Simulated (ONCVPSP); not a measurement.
# Pseudopotential generation for F: ONCV, PBE

Do these settings give a usable potential? It is generated, then checked for transferability, scattering, ghosts and hardness.

The numbers are computed with ONCVPSP 4.0.1 (PBE, scalar-relativistic, spin-unpolarised reference atom).

## Step 1: Starting point

The settings as typed:

* element: fluorine (F, Z = 9)
* type: optimised norm-conserving Vanderbilt (ONCV)
* frozen core: none
* valence charge: 9
* reference configuration: 1s2 2s2 2p5
* partial waves: 1s+2s: rc 0.40 bohr, ncon 5, nbas 9, qcut 29.8 1/bohr, 3 projectors, debl 3.6 Ha; 2p: rc 1.05 bohr, ncon 4, nbas 8, qcut 13.5 1/bohr, 3 projectors, debl 1.4 Ha; d scattering state at 0.1 Ha: rc 1.10 bohr, ncon 5, nbas 10, qcut 9 1/bohr, 1 projector
* local potential: polynomial inside 0.30 bohr (lpopt 3, dvloc0 -1 Ha)
* core correction: not asked for

The nodes and maxima of the atom's own shells, from an earlier all-electron run, set the scale for the radii.

All-electron outer shells of the reference configuration (PBE, scalar-relativistic, ld1.x):

```json
{"shell": "1s", "level (eV)": "-663.37", "outermost node (bohr)": "–", "outermost maximum (bohr)": "0.11"}
{"shell": "2s", "level (eV)": "-29.90", "outermost node (bohr)": "0.24", "outermost maximum (bohr)": "0.76"}
{"shell": "2p", "level (eV)": "-11.11", "outermost node (bohr)": "–", "outermost maximum (bohr)": "0.71"}
```

## Step 2: The generation run

The input, F.dat:

```
# ATOM AND REFERENCE CONFIGURATION
# atsym  z   nc   nv     iexc    psfile
  F 9.00    0    3        4      upf
#
#   n    l    f
    1    0    2.00
    2    0    2.00
    2    1    5.00
#
# PSEUDOPOTENTIAL AND OPTIMIZATION
# lmax
    2
#
#   l,   rc,      ep,       ncon, nbas, qcut
    0    0.40    0.00    5    9   29.80
    1    1.05    0.00    4    8   13.50
    2    1.10    0.10    5   10    9.00
#
# LOCAL POTENTIAL
# lloc, lpopt,  rc(5),   dvloc0
    4    3    0.30   -1.00
#
# VANDERBILT-KLEINMAN-BYLANDER PROJECTORs
# l, nproj, debl
    0    3    3.60
    1    3    1.40
    2    1    2.00
#
# MODEL CORE CHARGE
# icmod, fcfact, rcfact
    0    0.00    0.00
#
# LOG DERIVATIVE ANALYSIS
# epsh1, epsh2, depsh
  -12.00    5.00    0.04
#
# OUTPUT GRID
# rlmax, drl
    6.00    0.01
#
# TEST CONFIGURATIONS
# ncnf
    4
# nvcnf
#   n    l    f
    3
    1    0    2.00
    2    0    2.00
    2    1    4.00
#
    3
    1    0    2.00
    2    0    2.00
    2    1    3.00
#
    3
    1    0    2.00
    2    0    2.00
    2    1    2.00
#
    3
    1    0    2.00
    2    0    2.00
    2    1    1.00
#
```

The run is started by

```sh
$ oncvpsp.x < F.dat > F.out
```

The output, F.out (without the consistency checks and plot data):

```text
ONCVPSP  (Optimized Norm-Conservinng Vanderbilt PSeudopotential)
scalar-relativistic version 4.0.1

#   n    l    f        energy (Ha)
    1    0    2.00    -2.4378532E+01
    2    0    2.00    -1.0987895E+00
    2    1    5.00    -4.0834358E-01

Reference configufation results
  iterations    20
  all-electron total energy (Ha)   -9.97443626D+01

Begin loop to  construct optimized pseudo wave functions
and semi-local pseudopoentials for all angular momenta

   Wellstate for l =  0  n =  3
     eigenvalue =   2.5012
     asymptotic potential =   3.0012
     half-point radius =  1.5365

Calculating optimized projector #   1

 for l=   0

    Fraction of norm inside rc  0.963349
    Optimizing pswf for qcut=  29.83 a_B^-1,  ecut= 445.05 Ha
    Residual kinetic energy error=  3.30D-04 Ha

    Energy error per electron        Cutoff
         Ha          eV             Ha
         0.01000     0.27211      352.90
         0.00100     0.02721      412.50
         0.00010     0.00272      873.70
         0.00001     0.00027     1444.05

Calculating optimized projector #   2

 for l=   0

    Fraction of norm inside rc  0.044176
    Optimizing pswf for qcut=  29.83 a_B^-1,  ecut= 445.05 Ha
    Residual kinetic energy error=  1.25D-04 Ha

    Energy error per electron        Cutoff
         Ha          eV             Ha
         0.01000     0.27211      296.95
         0.00100     0.02721      377.96
         0.00010     0.00272      452.09
         0.00001     0.00027     1399.25

Calculating optimized projector #   3

 for l=   0

    Fraction of norm inside rc  0.016286
    Optimizing pswf for qcut=  29.83 a_B^-1,  ecut= 445.05 Ha
    Residual kinetic energy error=  4.98D-05 Ha

    Energy error per electron        Cutoff
         Ha          eV             Ha
         0.01000     0.27211      255.49
         0.00100     0.02721      351.83
         0.00010     0.00272      425.09
         0.00001     0.00027      632.09

   Wellstate for l =  1  n =  3
     eigenvalue =   0.9917
     asymptotic potential =   1.4917
     half-point radius =  2.7678

   Wellstate for l =  1  n =  4
     eigenvalue =   2.3917
     asymptotic potential =   2.8917
     half-point radius =  3.0711

Calculating optimized projector #   1

 for l=   1

    Fraction of norm inside rc  0.561967
    Optimizing pswf for qcut=  13.50 a_B^-1,  ecut=  91.10 Ha
    Residual kinetic energy error=  4.64D-07 Ha

    Energy error per electron        Cutoff
         Ha          eV             Ha
         0.01000     0.27211       45.45
         0.00100     0.02721       59.97
         0.00010     0.00272       71.49
         0.00001     0.00027       80.17

Calculating optimized projector #   2

 for l=   1

    Fraction of norm inside rc  0.130304
    Optimizing pswf for qcut=  13.50 a_B^-1,  ecut=  91.10 Ha
    Residual kinetic energy error=  4.82D-07 Ha

    Energy error per electron        Cutoff
         Ha          eV             Ha
         0.01000     0.27211       41.51
         0.00100     0.02721       57.26
         0.00010     0.00272       70.27
         0.00001     0.00027       80.19

Calculating optimized projector #   3

 for l=   1

    Fraction of norm inside rc  0.070856
    Optimizing pswf for qcut=  13.50 a_B^-1,  ecut=  91.10 Ha
    Residual kinetic energy error=  1.08D-06 Ha

    Energy error per electron        Cutoff
         Ha          eV             Ha
         0.01000     0.27211       42.22
         0.00100     0.02721       58.81
         0.00010     0.00272       72.58
         0.00001     0.00027       82.73

   Wellstate for l =  2  n =  3
     eigenvalue =   0.1000
     asymptotic potential =   0.6000
     half-point radius = 21.6490

Calculating optimized projector #   1

 for l=   2

    Fraction of norm inside rc  0.000030
    Optimizing pswf for qcut=   9.00 a_B^-1,  ecut=  40.46 Ha
    Residual kinetic energy error=  1.00D-08 Ha

    Energy error per electron        Cutoff
         Ha          eV             Ha
         0.01000     0.27211        0.18
         0.00100     0.02721        0.42
         0.00010     0.00272        1.36
         0.00001     0.00027        6.34

Construct Vanderbilt / Kleinmman-Bylander projectors

B matrix Hermiticity error, ll=   0
   1   2    6.0780E-03
   1   3   -4.1644E-03
   2   3    1.7950E-04

  Orthonormal projector coefficients -7.0577E+02 -6.0003E+01 -1.5741E+01

B matrix Hermiticity error, ll=   1
   1   2    9.1876E-05
   1   3   -1.5738E-04
   2   3    4.9631E-05

  Orthonormal projector coefficients  6.7302E+00 -3.5935E+00 -3.1219E+00

Pseudoatom total energy  -98.610511

Diagnostic tests using Vanderbilt-Kleinman-Bylander pseudopotentials
  1 or more projectors used as specified by nproj input data

   l    rcore       rmatch      e in        delta e   norm test  slope test

   0   0.4015457   0.4137375 -24.3785320  -0.0006744   1.0006525   1.0005031
   0   0.4015457   0.4137375  -1.0987895  -0.0000859   0.9999501   1.0001798
   0   0.4015457   0.4137375   2.5012105  -0.0042020   1.0009014   1.0009014

   1   1.0519859   1.0839265  -0.4083436  -0.0000101   1.0000531   1.0000703
   1   1.0519859   1.0839265   0.9916564  -0.0000066   1.0001527   1.0001527
   1   1.0519859   1.0839265   2.3916564  -0.0000014   1.0002155   1.0002155

   2   1.1035545   1.1370608   0.1000000   0.0000255   1.0000014   1.0000014

 Testing for bound ghosts
   n   l    E NL Schr. Eq   E Basis Diag.   E Cutoff

   1   0      -24.379206      -24.379100   2781.83
   2   0       -1.098875        0.653962   2781.83

   2   1       -0.408354       -0.387471    356.25

 Testing for highly-localized positive-energy ghosts
       l    <radius>/rc     E Basis Diag.   E Cutoff

       0        0.284044     1275.931333   2781.83  WARNING - GHOST(+)

       2        0.651333        6.286012    360.72  WARNING - GHOST(+)

Test configuration 0

   n   l     f        eae           eps        diff
   1   0  2.0000  -24.37853201  -24.37920642   -6.74D-04
   2   0  2.0000   -1.09878951   -1.09887543   -8.59D-05
   2   1  5.0000   -0.40834358   -0.40835368   -1.01D-05

    Total energies and differences
      AE_ref= -9.97443626D+01  AE_tst= -9.97443626D+01  dif=  0.00D+00
      PS_ref= -9.86105113D+01  PS_tst= -9.86105113D+01  dif=  1.28D-13
      PSP excitation error= -1.28D-13

Test configuration 1

   n   l     f        eae           eps        diff
   1   0  2.0000  -25.14104769  -25.13645603    4.59D-03
   2   0  2.0000   -1.74146106   -1.74170145   -2.40D-04
   2   1  4.0000   -1.04032161   -1.03976454    5.57D-04

    Total energies and differences
      AE_ref= -9.97443626D+01  AE_tst= -9.90317940D+01  dif=  7.13D-01
      PS_ref= -9.86105113D+01  PS_tst= -9.78980823D+01  dif=  7.12D-01
      PSP excitation error=  1.40D-04

Test configuration 2

   n   l     f        eae           eps        diff
   1   0  2.0000  -26.10145694  -26.08513604    1.63D-02
   2   0  2.0000   -2.49865894   -2.49847779    1.81D-04
   2   1  3.0000   -1.80083139   -1.79795044    2.88D-03

    Total energies and differences
      AE_ref= -9.97443626D+01  AE_tst= -9.76211871D+01  dif=  2.12D+00
      PS_ref= -9.86105113D+01  PS_tst= -9.64889165D+01  dif=  2.12D+00
      PSP excitation error=  1.58D-03

Test configuration 3

   n   l     f        eae           eps        diff
   1   0  2.0000  -27.24451375  -27.20698602    3.75D-02
   2   0  2.0000   -3.35182559   -3.34965646    2.17D-03
   2   1  2.0000   -2.67390524   -2.66513621    8.77D-03

    Total energies and differences
      AE_ref= -9.97443626D+01  AE_tst= -9.53928083D+01  dif=  4.35D+00
      PS_ref= -9.86105113D+01  PS_tst= -9.42658858D+01  dif=  4.34D+00
      PSP excitation error=  6.93D-03

Test configuration 4

   n   l     f        eae           eps        diff
   1   0  2.0000  -28.56075320  -28.48907370    7.17D-02
   2   0  2.0000   -4.28883443   -4.28162696    7.21D-03
   2   1  1.0000   -3.64869436   -3.62790948    2.08D-02

    Total energies and differences
      AE_ref= -9.97443626D+01  AE_tst= -9.22396581D+01  dif=  7.50D+00
      PS_ref= -9.86105113D+01  PS_tst= -9.11267664D+01  dif=  7.48D+00
      PSP excitation error=  2.10D-02
```

It took 5.5 s on 1 thread, shared host.

All-electron and pseudo partial waves u(r) = r·R(r), from the program's wave files:

```tsv
r (bohr)	2p AE	2p PS
0.055	0.0510	0.0244
0.110	0.1611	0.0936
0.165	0.2910	0.1989
0.220	0.4195	0.3271
0.275	0.5360	0.4632
0.330	0.6360	0.5933
0.385	0.7185	0.7066
0.440	0.7841	0.7965
0.495	0.8337	0.8608
0.550	0.8688	0.9010
0.605	0.8913	0.9214
0.660	0.9031	0.9267
0.715	0.9059	0.9218
0.770	0.9014	0.9105
0.825	0.8910	0.8953
0.880	0.8760	0.8774
0.935	0.8573	0.8576
0.990	0.8358	0.8358
1.045	0.8124	0.8123
1.100	0.7875	0.7874
1.155	0.7616	0.7616
1.210	0.7352	0.7352
1.265	0.7085	0.7085
1.320	0.6819	0.6819
1.375	0.6554	0.6554
1.430	0.6293	0.6293
```

## Step 3: Transferability, from the output's test configurations

The tests as a table, with energies relative to 1s2 2s2 2p5.

| valence configuration | charge | ΔE all-electron (eV) | error AE − PS (meV) |
| --- | --- | --- | --- |
| 1s2 2s2 2p4 | +1 | 19.390 | +3.8 |
| 1s2 2s2 2p3 | +2 | 57.775 | +43 |
| 1s2 2s2 2p2 | +3 | 118.412 | +189 |
| 1s2 2s2 2p1 | +4 | 204.215 | +571 |

## Step 4: Logarithmic derivatives

Taken from the files of the generation run. The phase is arctan(r·R′/R) of the radial function R, unwrapped, with energies in Ha. A pole is an energy at which the radial function vanishes at the test radius. The pseudo phase is shifted by a multiple of π to meet the all-electron one at the reference energy. Levels narrower than the energy grid can be missing from the poles. The last column is the largest difference on the grid between −0.5 and +0.5 Ha.

| channel | radius (bohr) | reference (Ha) | poles AE | poles PS | window around the reference with phases within 0.05 rad (Ha) | largest difference near zero (rad) |
| --- | --- | --- | --- | --- | --- | --- |
| s | 0.41 | -1.10 | none | none | the whole range | 0.000 |
| p | 1.06 | -0.41 | 1.71 | 1.71 | the whole range | 0.000 |
| d | 1.12 | 0.10 | none | none | the whole range | 0.000 |

Phases (rad) along the scan:

```tsv
E (Ha)	s AE	s PS	d AE	d PS
-11.96	1.187	1.187	1.363	1.363
-11.08	1.161	1.161	1.354	1.354
-10.20	1.134	1.134	1.344	1.344
-9.32	1.107	1.107	1.333	1.333
-8.44	1.079	1.079	1.321	1.321
-7.56	1.050	1.050	1.307	1.307
-6.68	1.019	1.019	1.290	1.290
-5.80	0.987	0.987	1.270	1.270
-4.92	0.953	0.953	1.245	1.245
-4.04	0.916	0.916	1.214	1.214
-3.16	0.877	0.877	1.175	1.175
-2.28	0.835	0.835	1.122	1.122
-1.40	0.790	0.790	1.049	1.049
-0.52	0.741	0.741	0.938	0.938
0.36	0.688	0.688	0.759	0.759
1.24	0.630	0.630	0.447	0.447
2.12	0.567	0.567	-0.065	-0.064
3.00	0.499	0.499	-0.620	-0.618
3.88	0.426	0.425	-0.989	-0.989
4.76	0.347	0.347	-1.201	-1.205
```

## Step 5: Convergence and ghost test

Read off the output, the cutoffs (Ha) at which the residual kinetic energy of the hardest occupied pseudo-wave falls to 1 and 0.1 mHa per electron: 412 Ha and 874 Ha.

The program's own ghost test: no bound ghost flagged; GHOST(+) flagged for s at 34719.9 eV, d at 171.1 eV.

Cutoff (Ha) at which the first wave of each channel reaches a given error (Ha per electron):

```tsv
error	s	p	d
1.0e-02	352.9	45.4	0.2
3.2e-03	382.0	53.2	0.3
1.0e-03	412.5	60.0	0.4
3.2e-04	448.0	66.1	0.8
1.0e-04	873.7	71.5	1.4
3.2e-05	1324.6	76.2	3.2
1.0e-05	1444.1	80.2	6.3
```

## Step 6: Outcome

| quantity | value |
| --- | --- |
| cutoffs for 1 and 0.1 mHa per electron, occupied waves | 412 Ha and 874 Ha |
| bound ghosts | none found |
| GHOST(+) flags | s at 34720 eV, d at 171 eV |
| largest miss of a reference level | 18 meV (1s) |
| largest test error (AE − PS) | +571 meV, for 1s2 2s2 2p1 |
| largest phase difference near zero energy, channels read | 0.000 rad |

**Reading.** The worst unpolarised test, 1s2 2s2 2p1, is off by 571 meV on 204.2 eV; by total energies transferability rates as fair for so large an energy. That test lies far up in energy; among those under 40 eV, nearer to bonding, the largest error is 3.8 meV. By its cutoff, 412 Ha for the looser tolerance, it is very hard. It is free of bound ghosts as far as tested. Near zero energy the phases of the channels with partial waves agree within 0.001 rad. The program also flags highly localised states, GHOST(+) (s, d). All of this concerns the isolated atom, not yet a solid.
